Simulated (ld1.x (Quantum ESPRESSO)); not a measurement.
# A TM potential for ruthenium, from input to tests, part 2 of 2

Do these settings give a usable potential? It is generated, then checked for transferability, scattering, ghosts and hardness.

ld1.x (Quantum ESPRESSO) 7.5; PBE, scalar-relativistic. The steps go on from the part before.

## Step 3: Testing the new file in other configurations

Contents of Ru.test.in:

```
 &input
   title='Ru', zed=44., rel=1, dft='PBE', iswitch=2,
   config='[Kr] 4d7 4f-2 5s0.5 5p0'
 /
 &test
   file_pseudo='Ru.UPF', nconf=8,
   configts(1)='4d7 5s0.5 5p0',
   configts(2)='4d7 5s1 5p0',
   configts(3)='4d7 5s0 5p0',
   configts(4)='4d6 5s0 5p0',
   configts(5)='4d6 5s2 5p0',
   configts(6)='4d5 5s0 5p0',
   configts(7)='4d8 5s0 5p0',
   configts(8)='4d6 5s1 5p1'
 /
```

On the command line:

```console
ld1.x < Ru.test.in > Ru.test.out
```

Ru.test.out, the pseudopotential blocks, each with the warnings that came before it:

```text
     ---------------------- Testing the pseudopotential ----------------------

     Ru
     scalar relativistic calculation

     atomic number is 44.00   valence charge is  8.00
     dft =PBE   lsd =0 sic =0 latt =0  beta=0.20 tr2=1.0E-14
     mesh =1233 r(mesh) = 101.06970 xmin = -7.00 dx = 0.01250

     n l     nl             e AE (Ry)        e PS (Ry)    De AE-PS (Ry)
     3 2     4D   1( 7.00)       -0.64088       -0.64087       -0.00002
     1 0     5S   1( 0.50)       -0.53337       -0.53336       -0.00000
     2 1     5P   1( 0.00)       -0.24815       -0.24815       -0.00000

     eps = 4.2E-15  iter =  8

     Etot =   -9061.300168 Ry,   -4530.650084 Ha, -123285.269375 eV
     Etotps =   -54.625130 Ry,     -27.312565 Ha,    -743.212751 eV

     Ekin =      34.032497 Ry,      17.016249 Ha,     463.035711 eV
     Encl =     -87.002127 Ry,     -43.501064 Ha,   -1183.724245 eV
     Ehrt =      29.225404 Ry,      14.612702 Ha,     397.631883 eV
     Ecxc =     -31.141824 Ry,     -15.570912 Ha,    -423.706095 eV
     (Ecc =     -21.535960 Ry,     -10.767980 Ha,    -293.011661 eV)
     Epseu=       0.260920 Ry,       0.130460 Ha,       3.549996 eV

     ---------------------- End of pseudopotential test ----------------------

     ---------------------- Testing the pseudopotential ----------------------

     Ru
     scalar relativistic calculation

     atomic number is 44.00   valence charge is  8.00
     dft =PBE   lsd =0 sic =0 latt =0  beta=0.20 tr2=1.0E-14
     mesh =1233 r(mesh) = 101.06970 xmin = -7.00 dx = 0.01250

     n l     nl             e AE (Ry)        e PS (Ry)    De AE-PS (Ry)
     3 2     4D   1( 7.00)       -0.38235       -0.38312        0.00077
     1 0     5S   1( 1.00)       -0.31159       -0.31110       -0.00049
     2 1     5P   1( 0.00)       -0.06706       -0.06679       -0.00026

     eps = 7.9E-17  iter = 10

     Etot =   -9061.510603 Ry,   -4530.755302 Ha, -123288.132501 eV
     Etotps =   -54.835475 Ry,     -27.417737 Ha,    -746.074639 eV
     dEtot_ae =      -0.210436 Ry
     dEtot_ps =      -0.210345 Ry,   Delta E=      -0.000091 Ry

     Ekin =      33.693920 Ry,      16.846960 Ha,     458.429134 eV
     Encl =     -88.955452 Ry,     -44.477726 Ha,   -1210.300583 eV
     Ehrt =      31.250237 Ry,      15.625119 Ha,     425.181138 eV
     Ecxc =     -31.278000 Ry,     -15.639000 Ha,    -425.558875 eV
     (Ecc =     -21.535960 Ry,     -10.767980 Ha,    -293.011661 eV)
     Epseu=       0.453821 Ry,       0.226910 Ha,       6.174547 eV

     ---------------------- End of pseudopotential test ----------------------

     ---------------------- Testing the pseudopotential ----------------------

     Ru
     scalar relativistic calculation

     atomic number is 44.00   valence charge is  8.00
     dft =PBE   lsd =0 sic =0 latt =0  beta=0.20 tr2=1.0E-14
     mesh =1233 r(mesh) = 101.06970 xmin = -7.00 dx = 0.01250

     n l     nl             e AE (Ry)        e PS (Ry)    De AE-PS (Ry)
     3 2     4D   1( 7.00)       -0.92189       -0.92130       -0.00060
     1 0     5S   1( 0.00)       -0.77142       -0.77228        0.00086
     2 1     5P   1( 0.00)       -0.44984       -0.45060        0.00076

     eps = 1.1E-15  iter = 12

     Etot =   -9060.974636 Ry,   -4530.487318 Ha, -123280.840289 eV
     Etotps =   -54.299339 Ry,     -27.149670 Ha,    -738.780146 eV
     dEtot_ae =       0.325532 Ry
     dEtot_ps =       0.325790 Ry,   Delta E=      -0.000259 Ry

     Ekin =      34.409009 Ry,      17.204504 Ha,     468.158415 eV
     Encl =     -84.860378 Ry,     -42.430189 Ha,   -1154.584267 eV
     Ehrt =      27.148065 Ry,      13.574032 Ha,     369.368236 eV
     Ecxc =     -30.996034 Ry,     -15.498017 Ha,    -421.722530 eV
     (Ecc =     -21.535960 Ry,     -10.767980 Ha,    -293.011661 eV)

     ---------------------- End of pseudopotential test ----------------------

     Warning: n=2, l=1 expected 0 nodes, found 1
     ---------------------- Testing the pseudopotential ----------------------

     Ru
     scalar relativistic calculation

     atomic number is 44.00   valence charge is  8.00
     dft =PBE   lsd =0 sic =0 latt =0  beta=0.20 tr2=1.0E-14
     mesh =1233 r(mesh) = 101.06970 xmin = -7.00 dx = 0.01250

     n l     nl             e AE (Ry)        e PS (Ry)    De AE-PS (Ry)
     3 2     4D   1( 6.00)       -1.77401       -1.78494        0.01093  !
     1 0     5S   1( 0.00)       -1.40128       -1.40380        0.00253
     2 1     5P   1( 0.00)       -0.98924       -0.98924        0.00000

     eps = 2.7E-17  iter =  7

     Etot =   -9059.637961 Ry,   -4529.818980 Ha, -123262.653900 eV
     Etotps =   -52.958621 Ry,     -26.479310 Ha,    -720.538745 eV
     dEtot_ae =       1.662207 Ry
     dEtot_ps =       1.666509 Ry,   Delta E=      -0.004302 Ry

     Ekin =      32.535919 Ry,      16.267959 Ha,     442.673727 eV
     Encl =     -76.738454 Ry,     -38.369227 Ha,   -1044.079849 eV
     Ehrt =      21.380656 Ry,      10.690328 Ha,     290.898643 eV
     Ecxc =     -30.136742 Ry,     -15.068371 Ha,    -410.031265 eV
     (Ecc =     -21.535960 Ry,     -10.767980 Ha,    -293.011661 eV)

     ---------------------- End of pseudopotential test ----------------------

     ---------------------- Testing the pseudopotential ----------------------

     Ru
     scalar relativistic calculation

     atomic number is 44.00   valence charge is  8.00
     dft =PBE   lsd =0 sic =0 latt =0  beta=0.20 tr2=1.0E-14
     mesh =1233 r(mesh) = 101.06970 xmin = -7.00 dx = 0.01250

     n l     nl             e AE (Ry)        e PS (Ry)    De AE-PS (Ry)
     3 2     4D   1( 6.00)       -0.56373       -0.57319        0.00946  !
     1 0     5S   1( 2.00)       -0.38127       -0.37893       -0.00234
     2 1     5P   1( 0.00)       -0.09996       -0.09757       -0.00239

     eps = 4.4E-16  iter =  9

     Etot =   -9061.385604 Ry,   -4530.692802 Ha, -123286.431803 eV
     Etotps =   -54.704588 Ry,     -27.352294 Ha,    -744.293830 eV
     dEtot_ae =      -0.085437 Ry
     dEtot_ps =      -0.079458 Ry,   Delta E=      -0.005979 Ry

     Ekin =      31.476843 Ry,      15.738421 Ha,     428.264261 eV
     Encl =     -86.286236 Ry,     -43.143118 Ha,   -1173.984041 eV
     Ehrt =      29.886177 Ry,      14.943089 Ha,     406.622158 eV
     Ecxc =     -30.883259 Ry,     -15.441629 Ha,    -420.188139 eV
     (Ecc =     -21.535960 Ry,     -10.767980 Ha,    -293.011661 eV)
     Epseu=       1.101887 Ry,       0.550943 Ha,      14.991931 eV

     ---------------------- End of pseudopotential test ----------------------

     ---------------------- Testing the pseudopotential ----------------------

     Ru
     scalar relativistic calculation

     atomic number is 44.00   valence charge is  8.00
     dft =PBE   lsd =0 sic =0 latt =0  beta=0.20 tr2=1.0E-14
     mesh =1233 r(mesh) = 101.06970 xmin = -7.00 dx = 0.01250

     n l     nl             e AE (Ry)        e PS (Ry)    De AE-PS (Ry)
     3 2     4D   1( 5.00)       -2.74533       -2.78324        0.03791  !
     1 0     5S   1( 0.00)       -2.11289       -2.12612        0.01323  !
     2 1     5P   1( 0.00)       -1.61922       -1.61922        0.00000

     eps = 1.9E-16  iter =  7

     Etot =   -9057.387242 Ry,   -4528.693621 Ha, -123232.031306 eV
     Etotps =   -50.684708 Ry,     -25.342354 Ha,    -689.600576 eV
     dEtot_ae =       3.912926 Ry
     dEtot_ps =       3.940422 Ry,   Delta E=      -0.027496 Ry

     Ekin =      29.639946 Ry,      14.819973 Ha,     403.272014 eV
     Encl =     -66.995981 Ry,     -33.497990 Ha,    -911.526754 eV
     Ehrt =      15.733206 Ry,       7.866603 Ha,     214.061169 eV
     Ecxc =     -29.061879 Ry,     -14.530939 Ha,    -395.407006 eV
     (Ecc =     -21.535960 Ry,     -10.767980 Ha,    -293.011661 eV)

     ---------------------- End of pseudopotential test ----------------------

     ---------------------- Testing the pseudopotential ----------------------

     Ru
     scalar relativistic calculation

     atomic number is 44.00   valence charge is  8.00
     dft =PBE   lsd =0 sic =0 latt =0  beta=0.20 tr2=1.0E-14
     mesh =1233 r(mesh) = 101.06970 xmin = -7.00 dx = 0.01250

     n l     nl             e AE (Ry)        e PS (Ry)    De AE-PS (Ry)
     3 2     4D   1( 8.00)       -0.23162       -0.23044       -0.00118
     1 0     5S   1( 0.00)       -0.24960       -0.25197        0.00237
     2 1     5P   1( 0.00)       -0.03818       -0.03959        0.00142

     eps = 1.5E-15  iter =  9

     Etot =   -9061.535057 Ry,   -4530.767529 Ha, -123288.465213 eV
     Etotps =   -54.858234 Ry,     -27.429117 Ha,    -746.384296 eV
     dEtot_ae =      -0.234890 Ry
     dEtot_ps =      -0.233104 Ry,   Delta E=      -0.001786 Ry

     Ekin =      35.297907 Ry,      17.648954 Ha,     480.252492 eV
     Encl =     -91.020961 Ry,     -45.510480 Ha,   -1238.403263 eV
     Ehrt =      32.457785 Ry,      16.228892 Ha,     441.610656 eV
     Ecxc =     -31.592965 Ry,     -15.796482 Ha,    -429.844180 eV
     (Ecc =     -21.535960 Ry,     -10.767980 Ha,    -293.011661 eV)

     ---------------------- End of pseudopotential test ----------------------

     ---------------------- Testing the pseudopotential ----------------------

     Ru
     scalar relativistic calculation

     atomic number is 44.00   valence charge is  8.00
     dft =PBE   lsd =0 sic =0 latt =0  beta=0.20 tr2=1.0E-14
     mesh =1233 r(mesh) = 101.06970 xmin = -7.00 dx = 0.01250

     n l     nl             e AE (Ry)        e PS (Ry)    De AE-PS (Ry)
     3 2     4D   1( 6.00)       -0.67286       -0.68573        0.01286  !
     1 0     5S   1( 1.00)       -0.45387       -0.45327       -0.00060
     2 1     5P   1( 1.00)       -0.15422       -0.15255       -0.00167

     eps = 2.2E-15  iter =  9

     Etot =   -9061.095102 Ry,   -4530.547551 Ha, -123282.479317 eV
     Etotps =   -54.413495 Ry,     -27.206748 Ha,    -740.333316 eV
     dEtot_ae =       0.205065 Ry
     dEtot_ps =       0.211635 Ry,   Delta E=      -0.006569 Ry

     Ekin =      31.948463 Ry,      15.974231 Ha,     434.680977 eV
     Encl =     -85.386157 Ry,     -42.693078 Ha,   -1161.737845 eV
     Ehrt =      29.030772 Ry,      14.515386 Ha,     394.983779 eV
     Ecxc =     -30.768727 Ry,     -15.384363 Ha,    -418.629857 eV
     (Ecc =     -21.535960 Ry,     -10.767980 Ha,    -293.011661 eV)
     Epseu=       0.762154 Ry,       0.381077 Ha,      10.369630 eV

     ---------------------- End of pseudopotential test ----------------------
```

Energies count from the reference configuration 4d7 5s0.5 5p0; the error is all-electron less pseudo. A star marks tests that logged a warning. The frozen-core shift comes from a second all-electron run, not shown, with the core orbitals held at their reference shape; it is that run's ΔE less the relaxed one.

| valence configuration | charge | ΔE all-electron (eV) | error AE − PS (meV) | frozen-core shift (meV) |
| --- | --- | --- | --- | --- |
| 4d7 5s1 5p0 | 0 | -2.863 | -1.2 | -0.1 |
| 4d7 5s0 5p0 | +1 | 4.429 | -3.5 | +1.5 |
| 4d6 5s0 5p0 * | +2 | 22.615 | -59 | +67 |
| 4d6 5s2 5p0 | 0 | -1.162 | -81 | +48 |
| 4d5 5s0 5p0 | +3 | 53.238 | -374 | +415 |
| 4d8 5s0 5p0 | 0 | -3.196 | -24 | +21 |
| 4d6 5s1 5p1 | 0 | 2.790 | -89 | +51 |

## Step 4: Does it scatter like the atom?

Taken from the files of the generation run. The phase is arctan(r·u′/u) with u = r·R, unwrapped, with energies in Ry. A pole is an energy at which the radial function vanishes at the test radius. The pseudo phase is shifted by a multiple of π to meet the all-electron one at the reference energy. Levels narrower than the energy grid can be missing from the poles. The last column is the largest difference on the grid between −1 and +1 Ry.

| channel | radius (bohr) | reference (Ry) | poles AE | poles PS | window around the reference with phases within 0.05 rad (Ry) | largest difference near zero (rad) |
| --- | --- | --- | --- | --- | --- | --- |
| s | 2.88 | -0.53 | 1.18 | 1.03, 4.23 | below 1.6 | 0.017 |
| p | 2.88 | -0.25 | 2.24 | -2.40, 2.02 | -2.3 to 2.8 | 0.014 |
| d | 2.88 | -0.64 | -0.41, 4.25 | -0.41, 4.23 | the whole range | 0.001 |
| f | 2.88 | -0.10 | 2.65 | 2.69 | below 3.7 | 0.001 |

Phases (rad) along the scan:

```csv
E (Ry),s AE,s PS,f AE,f PS
-3.00,1.325,1.323,1.391,1.391
-2.52,1.288,1.286,1.378,1.378
-2.04,1.230,1.227,1.363,1.363
-1.56,1.123,1.120,1.343,1.343
-1.08,0.861,0.858,1.316,1.316
-0.60,-0.077,-0.077,1.278,1.278
-0.12,-1.103,-1.108,1.218,1.218
0.36,-1.396,-1.406,1.107,1.107
0.84,-1.517,-1.534,0.829,0.830
1.32,-1.589,-1.620,-0.184,-0.177
1.80,-1.644,-1.709,-1.177,-1.171
2.28,-1.697,-1.876,-1.461,-1.454
2.76,-1.760,-2.992,-1.598,-1.588
3.24,-1.851,-4.448,-1.712,-1.693
3.72,-2.028,-4.631,-1.885,-1.830
4.20,-2.536,-4.708,-2.469,-2.162
4.68,-3.739,-4.761,-4.054,-3.522
```

## Step 5: Plane-wave convergence, by spherical Bessel functions

A separate test, outside the generator: the pseudo-atom's Hamiltonian at the reference potential is diagonalised in spherical Bessel functions j_l(qr) that vanish at 20 bohr, with q² up to the cutoff.

All-electron valence levels (Ry): 5s -0.5334, 5p -0.2482, 4d -0.6409. The lowest levels of each channel (Ry) by cutoff; the last column sums, over occupied levels, occupation times the distance from the level at 400 Ry. A positive value at high cutoff is not a bound level.

```csv
cutoff (Ry),s #1,s #2,p #1,p #2,f #1,d #1,Σ f·Δε (mRy)
8,-2.1175,-0.4834,-0.2482,-0.0372,0.0322,-0.1330,3580.2
12,-4.5135,-0.5222,-0.2494,-0.0574,0.0322,-0.2368,2834.0
18,-6.1714,-0.5316,-1.3728,-0.2480,0.0322,-0.4083,1629.1
21,-6.4685,-0.5319,-1.6958,-0.2480,0.0322,-0.4694,1201.0
30,-6.7619,-0.5324,-2.2018,-0.2481,0.0322,-0.5755,457.9
40,-6.8332,-0.5331,-2.3561,-0.2481,0.0322,-0.6268,98.9
50,-6.8490,-0.5332,-2.4021,-0.2481,0.0322,-0.6380,19.9
55,-6.8511,-0.5332,-2.4068,-0.2481,0.0322,-0.6395,9.5
70,-6.8519,-0.5333,-2.4095,-0.2481,0.0322,-0.6408,0.7
90,-6.8532,-0.5333,-2.4095,-0.2481,0.0322,-0.6408,0.2
400,-6.8535,-0.5334,-2.4098,-0.2481,0.0322,-0.6409,0.0
```

The sum stays within 10 mRy from 55 Ry and within 1 mRy from 70 Ry. The sum leaves out empty levels, which can need more. Ghost test: ghost states, bound below the all-electron valence or empty levels of the same l: s at -93.2 eV, p at -32.8 eV.

## Step 6: Outcome

This closing draws on all 2 parts.

| quantity | value |
| --- | --- |
| cutoffs for 10 and 1 mRy, occupied levels | 55 Ry and 70 Ry |
| bound ghosts | s at -93.25 eV, p at -32.79 eV |
| largest test error (AE − PS) | -374 meV, for 4d5 5s0 5p0 |
| largest phase difference near zero energy, channels read | 0.017 rad |

In words: A bound ghost (s, p) makes it unfit for use: electrons can fall into a state that the atom doesn't have. The worst unpolarised test, 4d5 5s0 5p0, is off by 374 meV on 53.2 eV; by total energies transferability rates as poor. That test lies far up in energy; among those under 40 eV, nearer to bonding, the largest error is 89 meV. Freezing the core accounts for most of it. The potential is of middling hardness: the looser tolerance needs 55 Ry. The slowest occupied level is 4d: taken alone it needs 60 Ry to come within 1 mRy, against 30 Ry for 5s. Near zero energy the phases of the channels with partial waves agree within 0.017 rad.

The run behind this took 2.3 s of wall time on one thread of Arm Neoverse V1. The machine was shared, so the time is rough.
